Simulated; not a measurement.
# Al3RhO: one candidate of a structure search, part 2 of 2

The task: take a trial cell of Al3RhO to zero force and stress.

DFT PBE, scalar-relativistic, plane waves, PAW.

### 4 Full relaxation

The end of the coarse run is made exact in the group found at a tolerance of 0.06 Å and reduced to its primitive cell. The moments had died out, so spin is switched off.

input.yaml reads:

```yaml
crystal:
  lattice:
    - [3.9878616563, 0.0, 0.0]
    - [0.0, 3.9878616563, 0.0]
    - [0.0, 0.0, 3.9878616563]
  atoms:
    - { symbol: Al, position: [0.0, 0.5, 0.5] }
    - { symbol: Al, position: [0.5, 0.0, 0.5] }
    - { symbol: Al, position: [0.5, 0.5, 0.0] }
    - { symbol: Rh, position: [0.0, 0.0, 0.0] }
    - { symbol: O, position: [0.5, 0.5, 0.5] }
basis:
  ecutwfc: 420
kpoints:
  mp_grid: { grid: [10, 10, 10] }
hamiltonian:
  xc: pbe
scf:
  occupations: { method: gaussian, width: 0.1 }
output:
  forces: true
  stress: true
  eigenvalues: true
  write_density: true
  write_potential: true
  elf: true
  volumetric_format: npy
relax:
  adjacent_minimum: "off"
  f_tol: 0.01
  max_steps: 80
  cell: { stress_tol: 0.05 }
```

Launch:

```
> dft run input.yaml --threads 1 --pin off --max-ram 2048MiB --backend cpu --events-out ev --progress --plain --runs-dir out
```

What it wrote:

```text
Warning: RAYON_NUM_THREADS=1 ignored (pool sized by the plan → 1); use --threads N
Engine: dft, aarch64-unknown-linux-gnu
Pseudopotentials: kind: paw
Pseudopotential: Al, paw, valence charge 3, recommended cutoff 420 eV (normal), Al.paw
Pseudopotential: Rh, paw, valence charge 17, recommended cutoff 420 eV (normal), Rh.paw
Pseudopotential: O, paw, valence charge 6, recommended cutoff 420 eV (normal), O.paw
Functional definition: PBE
  parameter kappa = 0.804
  parameter beta = 0.06672455060314922
  exchange = pbe_x(kappa = kappa, mu = beta*pi^2/3)
  correlation = pbe_c(beta = beta)
Crystal: 5 atoms, lattice volume = 63.419 Å³
Basis set: ecut = 420 eV, 1237 PW (Γ), exchange–correlation on 54×54×54 points (8 copies of the dense FFT grid, shifted against one another)
Bands: 21, of which v1, the nominal top of the filled ones, is band 16 counted from 1 (15 counted from 0)
Symmetry: 48 space group operations
Space group: Pm-3m (ITA 221), of the structure as read, at distance tolerance 4.0e-5 Å
k-points: 56 of 1000
Non-local potential: Al, projectors of the file, l = 0: 2, l = 1: 2, l = 2: 1
Non-local potential: Rh, projectors of the file, l = 0: 3, l = 1: 2, l = 2: 2, l = 3: 1
Non-local potential: O, projectors of the file, l = 0: 2, l = 1: 2, l = 2: 1
PAW form: soft (Blöchl's): semilocal exchange-correlation on the pseudo side does not see the compensation charge
PAW one-centre angular grid: Al, 110 points (default); XC on 64 Gauss nodes
PAW one-centre angular grid: Rh, 590 points (default); XC on 64 Gauss nodes
PAW one-centre angular grid: O, 110 points (default); XC on 64 Gauss nodes
Initial density: superposition of atomic densities (neutral atoms: chi_scale 0, normalization atom), corrected by the library's trained network
Initial wavefunctions: pseudopotential atomic-orbital guess
Functional: x = pbe(κ = 0.804, μ = 0.2195149727645171), c = pbe(β = 0.06672455060314922)
SCF iter   1: F=—  HF=-8584.333087 eV  |F-HF|=—  |Δ(HF+E_count)|=         —  Δρ=7.49e-3  dr2=2.52e-2  ethr=1.77e-3  ⟨swp⟩=6.3  Hψ=6025  notcnv=0
preconditioner: auto → Kerker (q_TF=auto, 2.434 Å⁻¹)  [metal: Δε(μ)=0.047 eV  Ē_g=7.848 eV  σ=0.100 eV  W_gap=0.25  n_scr=18 (ndim 8)  ℏωp=21.9 eV  f_vac=0.000  D(μ)=1.61/eV (n_scr^D=6)]
SCF iter   2: F=—  HF=-8584.330237 eV  |F-HF|=—  |Δ(HF+E_count)|=   2.85e-3  Δρ=3.74e-3  dr2=6.60e-3  ethr=7.86e-5  ⟨swp⟩=1.0  Hψ=1624  notcnv=0
SCF iter   3: F=—  HF=-8584.328833 eV  |F-HF|=—  |Δ(HF+E_count)|=   1.40e-3  Δρ=7.16e-4  dr2=5.86e-4  ethr=2.06e-5  ⟨swp⟩=2.3  Hψ=1570  notcnv=0
SCF iter   4: F=—  HF=-8584.328657 eV  |F-HF|=—  |Δ(HF+E_count)|=   1.77e-4  Δρ=1.56e-4  dr2=3.08e-5  ethr=1.83e-6  ⟨swp⟩=2.2  Hψ=1585  notcnv=0
SCF iter   5: F=—  HF=-8584.328189 eV  |F-HF|=—  |Δ(HF+E_count)|=   4.67e-4  Δρ=8.03e-5  dr2=2.70e-6  ethr=9.61e-8  ⟨swp⟩=2.0  Hψ=1808  notcnv=0
SCF iter   6: F=—  HF=-8584.328189 eV  |F-HF|=—  |Δ(HF+E_count)|=   6.07e-7  Δρ=1.44e-5  dr2=1.15e-7  ethr=8.43e-9  ⟨swp⟩=2.0  Hψ=1579  notcnv=0
SCF iter   7: F=-8584.328189 eV  HF=-8584.328189 eV  |F-HF|=1.24e-9  |Δ(HF+E_count)|=   1.79e-8  Δρ=2.74e-6  dr2=2.71e-9  ethr=3.13e-10  ⟨swp⟩=8.9  Hψ=7223  notcnv=0
SCF 1 converged in 7 iterations: F = -8584.328189 eV  dr2 = 2.71e-9
relax step   1: F+E_penalty+E_count = -8584.32818852 eV  Δ(F+E_penalty+E_count) = +0.000e0 eV  max|allowed force component| = 3.287e-30 eV/Å  Δτ_max = 0.0000 Å  P = -0.648 GPa  Ω = 63.419 Å³  (7 SCF iters, dr2 threshold 1.00e-7 eV, accepted)
Crystal: 5 atoms, lattice volume = 63.227 Å³
Initial density: handed on by an earlier stage of this run
Initial wavefunctions: those handed on with the density
iter 1 solved again at ethr=1.61e-7 eV; its pass at ethr=3.10e-3 eV (dr2=5.16e-5 eV) is discarded
SCF iter   1: F=—  HF=-8584.329472 eV  |F-HF|=—  |Δ(HF+E_count)|=         —  Δρ=2.65e-4  dr2=4.49e-5  ethr=1.61e-7  ⟨swp⟩=2.0  Hψ=6257  notcnv=0
preconditioner: auto → Kerker (q_TF=auto, 2.436 Å⁻¹)  [metal: Δε(μ)=0.047 eV  Ē_g=7.883 eV  σ=0.100 eV  W_gap=0.25  n_scr=18 (ndim 8)  ℏωp=21.9 eV  f_vac=0.000  D(μ)=1.62/eV (n_scr^D=6)]
SCF iter   2: F=—  HF=-8584.329013 eV  |F-HF|=—  |Δ(HF+E_count)|=   4.59e-4  Δρ=1.27e-4  dr2=1.03e-5  ethr=1.40e-7  ⟨swp⟩=2.5  Hψ=1657  notcnv=0
SCF iter   3: F=—  HF=-8584.329009 eV  |F-HF|=—  |Δ(HF+E_count)|=   3.68e-6  Δρ=3.70e-5  dr2=1.68e-6  ethr=3.22e-8  ⟨swp⟩=2.1  Hψ=1853  notcnv=0
iter 4 did not close the SCF: its close was put off for the readings that it lacked (scf_convergence_deferred on its scf_iter line)
SCF iter   4: F=-8584.329008 eV  HF=-8584.329008 eV  |F-HF|=1.27e-7  |Δ(HF+E_count)|=   4.80e-7  Δρ=1.97e-5  dr2=1.80e-7  ethr=5.24e-9  ⟨swp⟩=2.1  Hψ=1627  notcnv=0
iter 5 did not close the SCF: its close was put off for the readings that it lacked (scf_convergence_deferred on its scf_iter line)
SCF iter   5: F=-8584.329008 eV  HF=-8584.329008 eV  |F-HF|=4.29e-9  |Δ(HF+E_count)|=   6.45e-8  Δρ=3.76e-6  dr2=8.68e-9  ethr=5.62e-10  ⟨swp⟩=2.1  Hψ=1595  notcnv=0
SCF iter   6: F=-8584.329008 eV  HF=-8584.329008 eV  |F-HF|=5.38e-10  |Δ(HF+E_count)|=   1.35e-9  Δρ=9.10e-7  dr2=7.35e-10  ethr=2.71e-11  ⟨swp⟩=4.8  Hψ=6167  notcnv=0
SCF 2 converged in 6 iterations: F = -8584.329008 eV  dr2 = 7.35e-10
relax step   2: F+E_penalty+E_count = -8584.32900828 eV  Δ(F+E_penalty+E_count) = -8.198e-4 eV  max|allowed force component| = 2.521e-30 eV/Å  Δτ_max = 0.0000 Å  P = -0.195 GPa  Ω = 63.227 Å³  energy of the carried Pulay correction = +3.145e-4 eV  (6 SCF iters, dr2 threshold 5.00e-7 eV, accepted)
Crystal: 5 atoms, lattice volume = 63.145 Å³
iter 1 solved again at ethr=2.73e-8 eV; its pass at ethr=3.10e-3 eV (dr2=8.73e-6 eV) is discarded
SCF iter   1: F=—  HF=-8584.329641 eV  |F-HF|=—  |Δ(HF+E_count)|=         —  Δρ=1.09e-4  dr2=7.64e-6  ethr=2.73e-8  ⟨swp⟩=2.0  Hψ=6259  notcnv=0
preconditioner: auto → Kerker (q_TF=auto, 2.436 Å⁻¹)  [metal: Δε(μ)=0.047 eV  Ē_g=7.893 eV  σ=0.100 eV  W_gap=0.25  n_scr=18 (ndim 8)  ℏωp=21.9 eV  f_vac=0.000  D(μ)=1.61/eV (n_scr^D=6)]
SCF iter   2: F=—  HF=-8584.329194 eV  |F-HF|=—  |Δ(HF+E_count)|=   4.48e-4  Δρ=5.88e-5  dr2=2.08e-6  ethr=2.39e-8  ⟨swp⟩=2.0  Hψ=1756  notcnv=0
SCF iter   3: F=—  HF=-8584.329193 eV  |F-HF|=—  |Δ(HF+E_count)|=   7.19e-7  Δρ=2.25e-5  dr2=4.44e-7  ethr=6.49e-9  ⟨swp⟩=2.4  Hψ=1751  notcnv=0
iter 4 did not close the SCF: its close was put off for the readings that it lacked (scf_convergence_deferred on its scf_iter line)
SCF iter   4: F=-8584.329193 eV  HF=-8584.329193 eV  |F-HF|=5.29e-8  |Δ(HF+E_count)|=   8.65e-8  Δρ=8.43e-6  dr2=7.73e-8  ethr=1.39e-9  ⟨swp⟩=2.1  Hψ=1596  notcnv=0
iter 5 did not close the SCF: its close was put off for the readings that it lacked (scf_convergence_deferred on its scf_iter line)
SCF iter   5: F=-8584.329193 eV  HF=-8584.329193 eV  |F-HF|=1.15e-9  |Δ(HF+E_count)|=   2.96e-8  Δρ=2.24e-6  dr2=2.46e-9  ethr=2.42e-10  ⟨swp⟩=2.2  Hψ=1659  notcnv=0
SCF iter   6: F=-8584.329193 eV  HF=-8584.329193 eV  |F-HF|=3.64e-12  |Δ(HF+E_count)|=  6.35e-10  Δρ=4.55e-7  dr2=9.04e-11  ethr=7.69e-12  ⟨swp⟩=4.3  Hψ=5933  notcnv=0
SCF 3 converged in 6 iterations: F = -8584.329193 eV  dr2 = 9.04e-11
relax step   3: F+E_penalty+E_count = -8584.32919287 eV  Δ(F+E_penalty+E_count) = -1.846e-4 eV  max|allowed force component| = 2.630e-30 eV/Å  Δτ_max = 0.0000 Å  P = +0.001 GPa  Ω = 63.145 Å³  energy of the carried Pulay correction = +4.495e-4 eV  (6 SCF iters, dr2 threshold 9.49e-8 eV, accepted)
Initial wavefunctions: pseudopotential atomic-orbital guess (no wavefunctions were taken with the density)
iter 1 solved again at ethr=1.71e-7 eV; its pass at ethr=3.10e-3 eV (dr2=5.47e-5 eV) is discarded
SCF iter   1: F=—  HF=-8584.329199 eV  |F-HF|=—  |Δ(HF+E_count)|=         —  Δρ=3.50e-5  dr2=3.30e-7  ethr=1.71e-7  ⟨swp⟩=3.0  Hψ=8884  notcnv=0
preconditioner: auto → Kerker (q_TF=auto, 2.436 Å⁻¹)  [metal: Δε(μ)=0.047 eV  Ē_g=7.894 eV  σ=0.100 eV  W_gap=0.25  n_scr=18 (ndim 8)  ℏωp=21.9 eV  f_vac=0.000  D(μ)=1.61/eV (n_scr^D=6)]
SCF iter   2: F=—  HF=-8584.328751 eV  |F-HF|=—  |Δ(HF+E_count)|=   4.48e-4  Δρ=1.74e-5  dr2=1.04e-7  ethr=1.03e-9  ⟨swp⟩=2.2  Hψ=1927  notcnv=0
SCF iter   3: F=—  HF=-8584.328751 eV  |F-HF|=—  |Δ(HF+E_count)|=  5.51e-10  Δρ=1.11e-5  dr2=3.64e-8  ethr=3.26e-10  ⟨swp⟩=1.1  Hψ=1181  notcnv=0
SCF iter   4: F=—  HF=-8584.328751 eV  |F-HF|=—  |Δ(HF+E_count)|=   9.58e-9  Δρ=4.01e-6  dr2=6.51e-9  ethr=1.14e-10  ⟨swp⟩=2.0  Hψ=1760  notcnv=0
SCF iter   5: F=—  HF=-8584.328751 eV  |F-HF|=—  |Δ(HF+E_count)|=  8.86e-10  Δρ=1.41e-6  dr2=7.75e-10  ethr=2.04e-11  ⟨swp⟩=2.0  Hψ=1350  notcnv=0
SCF iter   6: F=—  HF=-8584.328751 eV  |F-HF|=—  |Δ(HF+E_count)|=  9.09e-12  Δρ=5.08e-7  dr2=9.24e-11  ethr=2.42e-12  ⟨swp⟩=2.2  Hψ=1484  notcnv=0
SCF iter   7: F=-8584.328751 eV  HF=-8584.328751 eV  |F-HF|=3.64e-12  |Δ(HF+E_count)|=  1.64e-11  Δρ=3.40e-8  dr2=5.70e-13  ethr=1.00e-12  ⟨swp⟩=5.2  Hψ=4547  notcnv=0
SCF 4 converged in 7 iterations: F = -8584.328751 eV  dr2 = 5.70e-13
relax step   4: F+E_penalty+E_count = -8584.32875074 eV  Δ(F+E_penalty+E_count) = +4.421e-4 eV  max|allowed force component| = 3.593e-30 eV/Å  Δτ_max = 0.0000 Å  P = -0.010 GPa  Ω = 63.145 Å³  stress off target by 1.03e-2 GPa  SCF on the basis re-selected at this cell (its energy is not comparable with the rows above)  (7 SCF iters)
basis re-selected at this cell: Δ(F+E_penalty+E_count) = +4.421e-4 eV, ΔP = -0.012 GPa vs the last step (what re-selecting the basis moved, of the pressure what is left beyond the Pulay correction that the steps carried, after the strain that the cell walked since its last selection, with what the two solves' SCF thresholds leave and, on support functions, any second-order correction that the steps lacked; it is no measure of the basis error at this ecutwfc). This SCF's stress stands 1.03e-2 GPa from its target on what of the cell is left free (relax.cell.stress_tol is 5.00e-2 GPa) and its largest allowed force component is 3.59e-30 eV/Å (relax.f_tol is 1.00e-2 eV/Å): within both
SCF converged after 7 iterations
Free energy (F): -8584.328751 eV
Harris-Foulkes:  -8584.328751 eV  (|F-HF|=3.64e-12)
Internal energy: -8584.320694 eV  (E = F + TS)
E sigma→0 (E₀):  -8584.324722 eV
Entropy (-TS):   -0.008057 eV (-1.611 meV/atom)
Fermi energy:    13.051284 eV
--- Per-component energies (eV) ---
  E_band       = -178.033527
  E_kinetic    = 829.012448
  E_local      = -2902.417014  (includes V_loc(G=0)·N_el)
  E_nonlocal   = 430.063226
  E_hartree    = 1124.171216
  E_xc         = -418.428059
  E_vxc        = -464.571066  (∫ρ·V_xc dr)
  E_paw        = -5147.303574  (= ΣΔE_a)
  E_vpaw       = -318.466903  (= ΣTr[D̂ρ^β])
  E_aug_tail   = 0.003390  (compensation charges beyond the density's cutoff)
  E_ewald      = -2499.422326
  E_smearing   = -0.008057  (= −TS)
  E_closure    = -0.000000  (closes the sum)
  Σ components = -8584.328751   (vs F -8584.328751, Δ=0.00e0)
--- Forces (eV/Å), atoms counted from 1 ---
  atom   1  Al    -0.00000000     0.00000000     0.00000000
  atom   2  Al     0.00000000    -0.00000000     0.00000000
  atom   3  Al    -0.00000000    -0.00000000     0.00000000
  atom   4  Rh    -0.00000000    -0.00000000    -0.00000000
  atom   5  O      0.00000000     0.00000000     0.00000000
  max |Σ_I F_I| component: 3.07e-30 eV/Å
--- Stress (GPa, compression-positive) ---
       -0.010336      -0.000000      -0.000000
       -0.000000      -0.010336       0.000000
       -0.000000       0.000000      -0.010336
  P = ⅓ Tr σ = -0.0103 GPa (-0.103 kbar)
--- Band table (eV; the first three rows and the last of 56) ---
  k-point 0: bands = ["-65.6299", "-33.5258", "-33.5258", "-33.5258", "-9.9786", "3.8246", "3.8246", "3.8246", "4.0332", "8.4065", "8.4065", "10.2763", "10.2763", "10.2763", "13.6326", "13.6326", "13.6326", "14.7072", "14.7072", "18.1076", "18.1076"]
  k-point 1: bands = ["-65.6299", "-33.5263", "-33.5258", "-33.5258", "-9.9689", "3.3534", "3.8315", "3.8315", "4.5195", "8.4557", "8.4919", "10.2429", "10.2429", "10.2892", "13.0938", "13.5912", "13.5912", "14.5849", "15.1355", "17.8223", "17.8223"]
  k-point 2: bands = ["-65.6299", "-33.5274", "-33.5258", "-33.5258", "-9.9431", "2.8367", "3.8496", "3.8496", "5.1137", "8.5925", "8.6704", "10.1626", "10.1626", "10.3233", "12.2272", "13.4489", "13.4489", "14.2473", "15.8017", "17.6046", "17.6046"]
  k-point 55: bands = ["-65.6296", "-33.5293", "-33.5293", "-33.5293", "-9.6947", "2.8619", "2.8619", "2.8619", "8.9891", "8.9891", "8.9891", "9.5407", "9.5407", "9.5407", "11.0463", "11.0463", "11.9873", "15.2760", "15.5978", "15.5978", "15.5978"]
--- Relaxed structure (3 steps of the walk, 3 accepted, 1 SCFs on fresh bases) ---
  F+E_penalty+E_count = -8584.32875074 eV   max|allowed force component| = 3.593e-30 eV/Å   (the final SCF, on the basis selected at the relaxed cell)
  cell:  # Å, volume = 63.1452 Å³
    - [3.9821113486678237, 2.0061770254033704e-34, -3.209883240645393e-35]
    - [2.0061770254033704e-34, 3.9821113486678237, -1.2839532962581572e-34]
    - [0.0, -1.2839532962581572e-34, 3.9821113486678237]
  atoms:
    - { symbol: Al, position: [4.07959032125951e-37, 0.5, 0.5] }
    - { symbol: Al, position: [0.5, -1.9808415432676815e-37, 0.5] }
    - { symbol: Al, position: [0.5, 0.5, 9.432578777356585e-38] }
    - { symbol: Rh, position: [-3.616607912877194e-36, 9.023833696959134e-37, -9.432578777365706e-38] }
    - { symbol: O, position: [0.5, 0.5, 0.5] }
```

Wall time 16 s (1 thread of Arm Neoverse V2, shared host); peak memory 0.37 GiB.

Relaxation path:

| step | E - E(step 1) (eV/cell) | largest force component (eV/Å) | pressure (GPa) | volume (Å³) |
| --- | --- | --- | --- | --- |
| 1 | 0.0000 | 0.0000 | -0.65 | 63.42 |
| 2 | -0.0008 | 0.0000 | -0.19 | 63.23 |
| 3 | -0.0010 | 0.0000 | 0.00 | 63.15 |
| 4 | -0.0006 | 0.0000 | -0.01 | 63.15 |

Step 1 is the start. Step 4 repeats the geometry before it on a plane-wave basis chosen anew for that cell, so its energy need not be comparable with the rows above.

|  | before | after | change |
| --- | --- | --- | --- |
| a (Å) | 3.988 | 3.982 | -0.1 % |
| b (Å) | 3.988 | 3.982 | -0.1 % |
| c (Å) | 3.988 | 3.982 | -0.1 % |
| volume (Å³/atom) | 12.68 | 12.63 | -0.4 % |
| shortest distance (Å) | 1.994 | 1.991 | -0.1 % |
| space group (0.01 Å) | Pm-3m | Pm-3m | same |

Forces and stress were held to the start's 48 operations: a distortion of lower symmetry was not tested.

Density in a lattice plane of the grid's cell (edges 3.98 and 3.98 Å, at 0.500 of the third edge), which holds Al and O.

Values in e/Å³, 12 rows by 12 columns:
```
0.15 0.15 0.18 0.20 0.16 0.09 0.07 0.09 0.16 0.20 0.18 0.15
0.18 0.18 0.18 0.19 0.19 0.18 0.17 0.18 0.19 0.19 0.18 0.18
0.21 0.20 0.19 0.19 0.25 0.37 0.45 0.37 0.25 0.19 0.19 0.20
0.15 0.16 0.19 0.25 0.51 1.13 1.68 1.13 0.51 0.25 0.19 0.16
0.07 0.09 0.18 0.37 1.13 3.47 5.38 3.47 1.13 0.37 0.18 0.09
0.06 0.07 0.17 0.45 1.68 5.38 7.79 5.38 1.68 0.45 0.17 0.07
0.07 0.09 0.18 0.37 1.13 3.47 5.38 3.47 1.13 0.37 0.18 0.09
0.15 0.16 0.19 0.25 0.51 1.13 1.68 1.13 0.51 0.25 0.19 0.16
0.21 0.20 0.19 0.19 0.25 0.37 0.45 0.37 0.25 0.19 0.19 0.20
0.18 0.18 0.18 0.19 0.19 0.18 0.17 0.18 0.19 0.19 0.18 0.18
0.15 0.15 0.18 0.20 0.16 0.09 0.07 0.09 0.16 0.20 0.18 0.15
0.14 0.15 0.18 0.21 0.15 0.07 0.06 0.07 0.15 0.21 0.18 0.15
```
Columns run along the first of these edges and rows up along the second, over one cell in 12 and 12 even steps from the bottom left corner. Atoms in the plane (fractional): Al at (0.00, 0.50), Al at (0.50, 0.00), O at (0.50, 0.50).

ELF in the same plane.

Values, 12 rows by 12 columns:
```
0.31 0.35 0.46 0.51 0.22 0.02 0.03 0.02 0.22 0.51 0.46 0.35
0.46 0.46 0.44 0.38 0.22 0.14 0.16 0.14 0.22 0.38 0.44 0.46
0.55 0.51 0.38 0.23 0.25 0.45 0.61 0.45 0.25 0.23 0.38 0.51
0.20 0.22 0.22 0.25 0.50 0.75 0.81 0.75 0.50 0.25 0.22 0.22
0.03 0.02 0.14 0.45 0.75 0.77 0.63 0.77 0.75 0.45 0.14 0.02
0.11 0.03 0.16 0.61 0.81 0.63 0.21 0.63 0.81 0.61 0.16 0.03
0.03 0.02 0.14 0.45 0.75 0.77 0.63 0.77 0.75 0.45 0.14 0.02
0.20 0.22 0.22 0.25 0.50 0.75 0.81 0.75 0.50 0.25 0.22 0.22
0.55 0.51 0.38 0.23 0.25 0.45 0.61 0.45 0.25 0.23 0.38 0.51
0.46 0.46 0.44 0.38 0.22 0.14 0.16 0.14 0.22 0.38 0.44 0.46
0.31 0.35 0.46 0.51 0.22 0.02 0.03 0.02 0.22 0.51 0.46 0.35
0.24 0.31 0.46 0.55 0.20 0.03 0.11 0.03 0.20 0.55 0.46 0.31
```
Columns run along the first of these edges and rows up along the second, over one cell in 12 and 12 even steps from the bottom left corner. Atoms in the plane (fractional): Al at (0.00, 0.50), Al at (0.50, 0.00), O at (0.50, 0.50).

Both are smooth fields of the valence electrons: close to the nuclei they are not physical.

Maxima of ELF outside the ion cores: 0.83 in the shell around O, 0.6 Å from O; 0.70 on the Al–Rh line, 1.0 Å from Al.

### 5 Changed: dr2_threshold 1.0e-05, lower_state_search standard

input.yaml reads:

```yaml
crystal:
  lattice:
    - [3.9821113487, 0.0, 0.0]
    - [0.0, 3.9821113487, 0.0]
    - [0.0, 0.0, 3.9821113487]
  atoms:
    - { symbol: Al, position: [0.0, 0.5, 0.5] }
    - { symbol: Al, position: [0.5, 0.0, 0.5] }
    - { symbol: Al, position: [0.5, 0.5, 0.0] }
    - { symbol: Rh, position: [0.0, 0.0, 0.0] }
    - { symbol: O, position: [0.5, 0.5, 0.5] }
basis:
  ecutwfc: 420
kpoints:
  mp_grid: { grid: [10, 10, 10] }
hamiltonian:
  xc: pbe
scf:
  occupations: { method: gaussian, width: 0.1 }
  convergence: { dr2_threshold: 1.0e-05 }
  lower_state_search: standard
output:
  forces: true
  eigenvalues: true
  stress: true
```

Launch:

```
> dft run input.yaml --threads 1 --pin off --max-ram 2048MiB --backend cpu --events-out ev --progress --plain --runs-dir out
```

What it wrote (excerpt; [...] marks lines left out):

```text
Warning: scf.convergence.dr2_threshold = 1e-5 eV is looser than this run's default, which is 1e-7 eV or tighter. The error in the forces grows as the threshold's square root, so leave the key out unless less accurate forces are enough
Warning: output.stress: scf.convergence.dr2_threshold = 1e-5 eV is looser than the 5e-10 eV advised for a printed stress (1e-10 eV for each atom of the cell: 5). What an SCF threshold leaves in a stress goes as its square root, and in the free energy as the threshold itself, and one [...]
Warning: RAYON_NUM_THREADS=1 ignored (pool sized by the plan → 1); use --threads N
[...]
Pseudopotentials: kind: paw
Pseudopotential: Al, paw, valence charge 3, recommended cutoff 420 eV (normal), Al.paw
Pseudopotential: Rh, paw, valence charge 17, recommended cutoff 420 eV (normal), Rh.paw
Pseudopotential: O, paw, valence charge 6, recommended cutoff 420 eV (normal), O.paw
Functional definition: PBE
[...]
Crystal: 5 atoms, lattice volume = 63.145 Å³
Basis set: ecut = 420 eV, 1237 PW (Γ), exchange–correlation on 54×54×54 points (8 copies of the dense FFT grid, shifted against one another)
Bands: 21, of which v1, the nominal top of the filled ones, is band 16 counted from 1 (15 counted from 0)
Symmetry: 48 space group operations
Space group: Pm-3m (ITA 221), of the structure as read, at distance tolerance 4.0e-5 Å
k-points: 56 of 1000
[...]
SCF iter   1: F=—  HF=-8584.333671 eV  |F-HF|=—  |Δ(HF+E_count)|=         —  Δρ=7.56e-3  dr2=2.59e-2  ethr=1.77e-3  ⟨swp⟩=6.3  Hψ=6034  notcnv=0
[...]
SCF iter   6: F=-8584.328751 eV  HF=-8584.328751 eV  |F-HF|=4.03e-8  |Δ(HF+E_count)|=   5.08e-7  Δρ=1.19e-5  dr2=9.80e-8  ethr=6.69e-9  ⟨swp⟩=3.9  Hψ=4558  notcnv=0
[...]
SCF converged after 6 iterations
Free energy (F): -8584.328751 eV
[...]
E sigma→0 (E₀):  -8584.324722 eV
Entropy (-TS):   -0.008057 eV (-1.611 meV/atom)
Fermi energy:    13.051262 eV
[...]
--- Forces (eV/Å), atoms counted from 1 ---
  atom   1  Al     0.00000000    -0.00000000     0.00000000
  atom   2  Al    -0.00000000    -0.00000000     0.00000000
  atom   3  Al    -0.00000000    -0.00000000     0.00000000
  atom   4  Rh     0.00000000     0.00000000     0.00000000
  atom   5  O      0.00000000    -0.00000000     0.00000000
[...]
--- Stress (GPa, compression-positive) ---
       -0.010011      -0.000000       0.000000
        0.000000      -0.010011       0.000000
        0.000000       0.000000      -0.010011
  P = ⅓ Tr σ = -0.0100 GPa (-0.100 kbar)
--- Band table (eV; the first three rows and the last of 56) ---
[... band rows left out ...]
[...]
```

It took 3.5 s on 1 thread of Arm Neoverse V2, shared host; peak memory 0.34 GiB.

```tsv
run	ending	energy change	pressure (GPa)	gap (eV)	force (eV/Å)	cycles	time
step 4	converged	0	0.0	0.00	0.00	-	16 s
variant	converged	0.0 meV/atom	0.0	0.00	0.00	6	3.5 s
```

The changed input (convergence setting and search for lower states) leaves the energy the same to the digits printed.

### 6 Summary of results

The summary covers parts 1 to 2. Changes of volume or cell count from the first structure of part 1.

| quantity | value |
| --- | --- |
| symmetry at the end (tolerance 0.05 Å) | space group Pm-3m (No. 221) |
| conventional cell | a = 3.982 Å, b = 3.982 Å, c = 3.982 Å, α = 90.00°, β = 90.00°, γ = 90.00° |
| volume | 12.63 Å³/atom |
| energy over the elements (uncorrected; H, N, O, F and Cl as molecules) | -0.79 eV/atom |
| gap on the mesh | none (metal) |

What this shows: The space group Pm-3m (No. 221) is kept, and the volume per atom shrinks by 22.4 % from the first guess. It lies below the elements, which doesn't yet make it stable: competing phases were not computed in this session. No finished test with a distortion of lower symmetry is shown, so the end may be a saddle point. A spin-polarised run here lost its starting moments, which speaks against magnetism, though one start doesn't rule it out. Other magnetic orders were not searched.
